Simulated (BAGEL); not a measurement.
# C2H6BN (SMILES [BH3-]C#[N+]C) at HF/3-21G (density fitting with cc-pvqz-jkfit)

What is the vertical ionisation energy of C2H6BN at HF/3-21G (density fitting with cc-pvqz-jkfit)? 

The results are computed with BAGEL 1.2.2.

### 1 The system as given

C2H6BN has 10 atoms, charge 0, and is taken as a singlet. SMILES: `[BH3-]C#[N+]C`. Geometry: relaxed at PBE0-D4/def2-TZVP.

Bond lengths: B1–C2 1.535 Å, C2–N3 1.155 Å, N3–C4 1.407 Å, B1–H5 1.212 Å, B1–H6 1.212 Å, B1–H7 1.212 Å, C4–H8 1.091 Å, C4–H9 1.091 Å, C4–H10 1.091 Å. Some angles: B1–C2–N3 180.0°, C2–N3–C4 179.9°, C2–B1–H5 106.1°, C2–B1–H6 106.1°, C2–B1–H7 106.1°, N3–C4–H8 109.7°, N3–C4–H9 109.7°, N3–C4–H10 109.7°, H5–B1–H6 112.6°, H5–B1–H7 112.6°.

### 2 The energy at HF/3-21G (density fitting with cc-pvqz-jkfit)

input.json reads:

```json
{ "bagel": [

{
  "title": "molecule",
  "basis": "3-21g",
  "df_basis": "cc-pvqz-jkfit",
  "angstrom": true,
  "geometry": [
    { "atom": "B", "xyz": [   -1.081490,    1.190110,   -1.304370 ] },
    { "atom": "C", "xyz": [   -0.280220,    0.307620,   -0.337860 ] },
    { "atom": "N", "xyz": [    0.322890,   -0.356720,    0.389990 ] },
    { "atom": "C", "xyz": [    1.058250,   -1.164470,    1.276290 ] },
    { "atom": "H", "xyz": [   -1.406670,    0.471340,   -2.224980 ] },
    { "atom": "H", "xyz": [   -2.032680,    1.600560,   -0.674520 ] },
    { "atom": "H", "xyz": [   -0.331540,    2.078420,   -1.648510 ] },
    { "atom": "H", "xyz": [    1.114260,   -2.181710,    0.886430 ] },
    { "atom": "H", "xyz": [    2.067550,   -0.765500,    1.386090 ] },
    { "atom": "H", "xyz": [    0.569650,   -1.179670,    2.251460 ] }
  ]
},
{ "title": "hf" },
{ "title": "print", "file": "orbitals.molden", "orbitals": true }

]}
```

The run is started by

```bash
$ BAGEL_NUM_THREADS=1 BAGEL input.json > input.out
```

What it wrote:

```text
* using 1 threads per process

  ===============================================================
  ===============================================================

  *** Geometry ***

  { "atom" : "B", "xyz" : [     -2.043720,      2.248982,     -2.464902 ] },
  { "atom" : "C", "xyz" : [     -0.529539,      0.581318,     -0.638463 ] },
  { "atom" : "N", "xyz" : [      0.610174,     -0.674103,      0.736974 ] },
  { "atom" : "C", "xyz" : [      1.999803,     -2.200529,      2.411839 ] },
  { "atom" : "H", "xyz" : [     -2.658221,      0.890704,     -4.204603 ] },
  { "atom" : "H", "xyz" : [     -3.841209,      3.024620,     -1.274658 ] },
  { "atom" : "H", "xyz" : [     -0.626520,      3.927645,     -3.115232 ] },
  { "atom" : "H", "xyz" : [      2.105646,     -4.122834,      1.675110 ] },
  { "atom" : "H", "xyz" : [      3.907103,     -1.446585,      2.619330 ] },
  { "atom" : "H", "xyz" : [      1.076482,     -2.229253,      4.254643 ] },

  Number of auxiliary basis functions:      730

  Since a DF basis is specified, we compute 2- and 3-index integrals:
    o Being stored without compression. Storage requirement is 0.013 GB

  Number of basis functions:       48
  Number of electrons      :       30

    * METHOD: MOLECULE                             0.42

  *** RHF ***

  === Nuclear Repulsion ===
   101.5309635609

      * DIIS with orbital gradients will be used.

  === RHF iteration (3-21g) ===
      0       -157.37883860          0.01585941           0.04
      1       -157.43076009          0.00540950           0.04
      2       -157.43497334          0.00328302           0.04
      3       -157.43662077          0.00042771           0.04
      4       -157.43666663          0.00008147           0.04
      5       -157.43666960          0.00001586           0.04
      6       -157.43666969          0.00000506           0.04
      7       -157.43666970          0.00000115           0.04
      8       -157.43666970          0.00000021           0.08
      9       -157.43666970          0.00000015           0.04
     10       -157.43666970          0.00000003           0.04
     11       -157.43666970          0.00000001           0.04
     12       -157.43666970          0.00000000           0.04
    * SCF iteration converged.

    * Permanent dipole moment:
           (   -1.451476,     1.596865,    -1.750216) a.u.

    * METHOD: HF                                   0.66

    * METHOD: PRINT                                0.00

  ===============================================================
```

It took 1.3 s on 1 thread of Arm Neoverse V2, shared host; peak memory 0.089 GiB.

### 3 The doublet cation

input.json reads:

```json
{ "bagel" : [

{
  "title" : "molecule",
  "basis" : "3-21g",
  "df_basis" : "cc-pvqz-jkfit",
  "angstrom" : "true",
  "geometry" : [
    { "atom" : "B", "xyz" : [      -1.081490,       1.190110,      -1.304370 ] },
    { "atom" : "C", "xyz" : [      -0.280220,       0.307620,      -0.337860 ] },
    { "atom" : "N", "xyz" : [       0.322890,      -0.356720,       0.389990 ] },
    { "atom" : "C", "xyz" : [       1.058250,      -1.164470,       1.276290 ] },
    { "atom" : "H", "xyz" : [      -1.406670,       0.471340,      -2.224980 ] },
    { "atom" : "H", "xyz" : [      -2.032680,       1.600560,      -0.674520 ] },
    { "atom" : "H", "xyz" : [      -0.331540,       2.078420,      -1.648510 ] },
    { "atom" : "H", "xyz" : [       1.114260,      -2.181710,       0.886430 ] },
    { "atom" : "H", "xyz" : [       2.067550,      -0.765500,       1.386090 ] },
    { "atom" : "H", "xyz" : [       0.569650,      -1.179670,       2.251460 ] }
  ]
},

{
  "title" : "uhf",
  "charge" : 1,
  "nopen" : 1
},

{
  "title" : "print",
  "file" : "orbitals.molden",
  "orbitals" : "true"
}

]}
```

The run is started by

```bash
$ BAGEL_NUM_THREADS=1 BAGEL input.json > input.out
```

What it wrote:

```text
* using 1 threads per process

  ===============================================================
  ===============================================================

  *** Geometry ***

  { "atom" : "B", "xyz" : [     -2.043720,      2.248982,     -2.464902 ] },
  { "atom" : "C", "xyz" : [     -0.529539,      0.581318,     -0.638463 ] },
  { "atom" : "N", "xyz" : [      0.610174,     -0.674103,      0.736974 ] },
  { "atom" : "C", "xyz" : [      1.999803,     -2.200529,      2.411839 ] },
  { "atom" : "H", "xyz" : [     -2.658221,      0.890704,     -4.204603 ] },
  { "atom" : "H", "xyz" : [     -3.841209,      3.024620,     -1.274658 ] },
  { "atom" : "H", "xyz" : [     -0.626520,      3.927645,     -3.115232 ] },
  { "atom" : "H", "xyz" : [      2.105646,     -4.122834,      1.675110 ] },
  { "atom" : "H", "xyz" : [      3.907103,     -1.446585,      2.619330 ] },
  { "atom" : "H", "xyz" : [      1.076482,     -2.229253,      4.254643 ] },

  Number of auxiliary basis functions:      730

  Since a DF basis is specified, we compute 2- and 3-index integrals:
    o Being stored without compression. Storage requirement is 0.013 GB

  Number of basis functions:       48
  Number of electrons      :       30

    * METHOD: MOLECULE                             0.40

  *** Open-shell HF ***

  === Nuclear Repulsion ===
   101.5309635609

      * DIIS with orbital gradients will be used.

  === UHF iteration (3-21g) ===
      0       -156.96411840          0.02996466           0.07
      1       -157.04400305          0.01059812           0.07
      2       -157.06109351          0.00466581           0.07
      3       -157.06810181          0.00303321           0.07
      4       -157.07175822          0.00154570           0.07
      5       -157.07269615          0.00082090           0.08
      6       -157.07282201          0.00029846           0.07
      7       -157.07287363          0.00015716           0.07
      8       -157.07291423          0.00005886           0.07
      9       -157.07292731          0.00004406           0.07
     10       -157.07293273          0.00004294           0.07
     11       -157.07293562          0.00004312           0.07
     12       -157.07293275          0.00004244           0.07
     13       -157.07290896          0.00003927           0.07
     14       -157.07286727          0.00003235           0.07
     15       -157.07286659          0.00002621           0.07
     16       -157.07288039          0.00002467           0.07
     17       -157.07288582          0.00002471           0.07
     18       -157.07289022          0.00002423           0.07
     19       -157.07292602          0.00002006           0.07
     20       -157.07293835          0.00001042           0.07
     21       -157.07293810          0.00000744           0.07
     22       -157.07293816          0.00000714           0.07
     23       -157.07293815          0.00000690           0.07
     24       -157.07293808          0.00000669           0.07
     25       -157.07293797          0.00000625           0.07
     26       -157.07293778          0.00000569           0.08
     27       -157.07293761          0.00000501           0.07
     28       -157.07293749          0.00000391           0.07
     29       -157.07293752          0.00000323           0.07
     30       -157.07293757          0.00000278           0.07
     31       -157.07293764          0.00000275           0.07
     32       -157.07293784          0.00000163           0.07
     33       -157.07293792          0.00000112           0.08
     34       -157.07293794          0.00000097           0.07
     35       -157.07293796          0.00000095           0.07
     36       -157.07293796          0.00000096           0.07
     37       -157.07293795          0.00000095           0.07
     38       -157.07293795          0.00000093           0.07
     39       -157.07293794          0.00000093           0.07
     40       -157.07293794          0.00000091           0.07
     41       -157.07293794          0.00000089           0.07
     42       -157.07293795          0.00000086           0.07
     43       -157.07293796          0.00000084           0.07
     44       -157.07293796          0.00000082           0.07
     45       -157.07293797          0.00000078           0.07
     46       -157.07293796          0.00000050           0.07
     47       -157.07293796          0.00000029           0.07
     48       -157.07293796          0.00000020           0.07
     49       -157.07293796          0.00000013           0.07
     50       -157.07293796          0.00000008           0.07
     51       -157.07293796          0.00000006           0.07
     52       -157.07293796          0.00000005           0.07
     53       -157.07293796          0.00000004           0.07
     54       -157.07293796          0.00000003           0.07
     55       -157.07293796          0.00000002           0.07
     56       -157.07293796          0.00000001           0.07
     57       -157.07293796          0.00000001           0.07
     58       -157.07293796          0.00000001           0.07
     59       -157.07293796          0.00000001           0.07
    * SCF iteration converged.

    * S^2 (UHF) is 0.8454

    * Permanent dipole moment:
           (    0.072752,    -0.384221,    -0.060290) a.u.

    * METHOD: UHF                                  4.41

    * METHOD: PRINT                                0.00

  ===============================================================
```

It took 5.1 s on 1 thread of Arm Neoverse V2, shared host; peak memory 0.089 GiB.

### 4 Results

Level: HF/3-21G (density fitting with cc-pvqz-jkfit).

| quantity | value |
| --- | --- |
| singlet C2H6BN: total energy | -157.43667 Eh |
| singlet C2H6BN: dipole moment | 7.06 D |
| singlet C2H6BN: HOMO energy | -11.11 eV |
| singlet C2H6BN: LUMO energy | 4.23 eV |
| singlet C2H6BN: HOMO–LUMO gap | 15.34 eV |
| doublet cation: total energy | -157.07294 Eh |
| doublet cation: ⟨S²⟩ | 0.845 |
| vertical ionisation energy (to the doublet cation) | 9.898 eV |

In words: The vertical ionisation energy comes to 9.90 eV (228 kcal/mol). −ε(HOMO) before ionisation, 11.11 eV, is 1.21 eV above this ionisation energy.
